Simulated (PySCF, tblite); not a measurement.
# C₃H₁₂BrFSi₃: geometry, infrared bands and NMR shifts

What infrared bands and NMR shifts should C₃H₁₂BrFSi₃ (`C[Si@@H](F)[C@@H](Br)[SiH2]C[SiH3]`) show?

Computed with tblite 0.8.0 and PySCF 2.14.0, with density-fitted response routines of our own, on a single molecule in the gas phase. Atoms are numbered from 0 throughout.

### 1 Starting geometry

20 atoms, charge 0, multiplicity 1; geometry from: force field or distance geometry start.

Bonds of the start (Å): C0–Si1 1.85, Si1–F2 1.68, Si1–C3 1.88, C3–Br4 1.95, C3–Si5 1.85, Si5–C6 1.85, C6–Si7 1.88, C0–H8 1.10, C0–H9 1.12, C0–H10 1.11, Si1–H11 1.48, C3–H12 1.11, Si5–H13 1.48, Si5–H14 1.47, C6–H15 1.13, C6–H16 1.11, Si7–H17 1.46, Si7–H18 1.48, Si7–H19 1.46.

### 2 Relaxing the molecule with GFN2-xTB

The job: settings as JSON, then the geometry in Å.

```
{"job": {"kind": "relax", "xc": "GFN2-xTB", "basis": "xTB"}, "charge": 0, "multiplicity": 1}
C     -3.504700     0.537900    -0.104300
Si    -1.904300    -0.069700    -0.796100
F     -0.991800     1.133300    -1.533600
C     -0.916700    -0.837900     0.603900
Br    -1.445300    -2.718200     0.657400
Si     0.895200    -0.847700     0.233200
C      1.736300     0.784200     0.497300
Si     3.493800     0.576500    -0.140800
H     -3.306900     1.437100     0.500100
H     -4.257900     0.711000    -0.911700
H     -3.949100    -0.221500     0.566400
H     -2.198800    -1.190100    -1.716500
H     -1.182700    -0.428500     1.604300
H      1.529100    -1.811700     1.154500
H      1.091900    -1.206100    -1.173700
H      1.755900     1.096900     1.587200
H      1.256000     1.622500    -0.040200
H      4.479400     0.780400     0.920800
H      3.707300    -0.805100    -0.630500
H      3.708400     1.467300    -1.281000
```

Command:

```bash
OMP_NUM_THREADS=1 python probes_run.py task.json out
```

One launch serves the whole session: the jobs run in the order shown.

**Question.** This job is followed by: GFN2-xTB harmonic vibrations, gas phase; GIAO PBE0/pcSseg-1 NMR shielding, non-relativistic, gas phase. Predict these results of the whole session: strongest single infrared mode (GFN2-xTB); zero-point energy (GFN2-xTB); ¹³C shifts against TMS (PBE0/pcSseg-1); ¹H shifts against TMS (PBE0/pcSseg-1, means over atoms taken as alike); ²⁹Si shifts against TMS (PBE0/pcSseg-1); ¹⁹F shifts against CFCl3 (PBE0/pcSseg-1); ⁷⁹Br shifts against HBr (PBE0/pcSseg-1).

The runs gave:

| quantity | value |
| --- | --- |
| strongest single infrared mode (GFN2-xTB) | 2260 cm⁻¹, 426 km/mol |
| zero-point energy (GFN2-xTB) | 83.0 kcal/mol |
| ¹³C shifts against TMS (PBE0/pcSseg-1) | 25.0, -2.0, -9.3 ppm |
| ¹H shifts against TMS (PBE0/pcSseg-1, means over atoms taken as alike) | 4.99, 4.48, 4.26, 3.97, 2.43, 0.52, 0.42, -0.05 ppm |
| ²⁹Si shifts against TMS (PBE0/pcSseg-1) | 14.3, -30.0, -75.7 ppm |
| ¹⁹F shifts against CFCl3 (PBE0/pcSseg-1) | -187.0 ppm |
| ⁷⁹Br shifts against HBr (PBE0/pcSseg-1) | 162 ppm |

Over 206 steps the energy fell by 0.557 eV; of the close pairs, C3–Si5 changed most, 1.849 to 1.914 Å. No mode is imaginary among the 54: a minimum at this level. The strongest single mode, at 2260 cm⁻¹, moves mainly H17. Unscaled tight-binding wavenumbers are off by several per cent, some by more. Its intensities can rank the bands wrongly. C3 stands next to heavy halogen, whose spin-orbit shielding this run leaves out, so the computed shift lies too far downfield, most of all for carbon beside Br or I. At PBE0/pcSseg-1: The largest span, 968 ppm, is at Br4, where the paramagnetic term is -664 ppm. Spin-orbit coupling is left out, which matters for shieldings and couplings at and beside the heavy atoms.

Wall-clock with 20 atoms in the input: PBE0/pcSseg-1 NMR shielding in PySCF, 1.9 min, on one thread of Arm Neoverse N1. Time covers all that its run computed. The hosts were shared with other jobs.
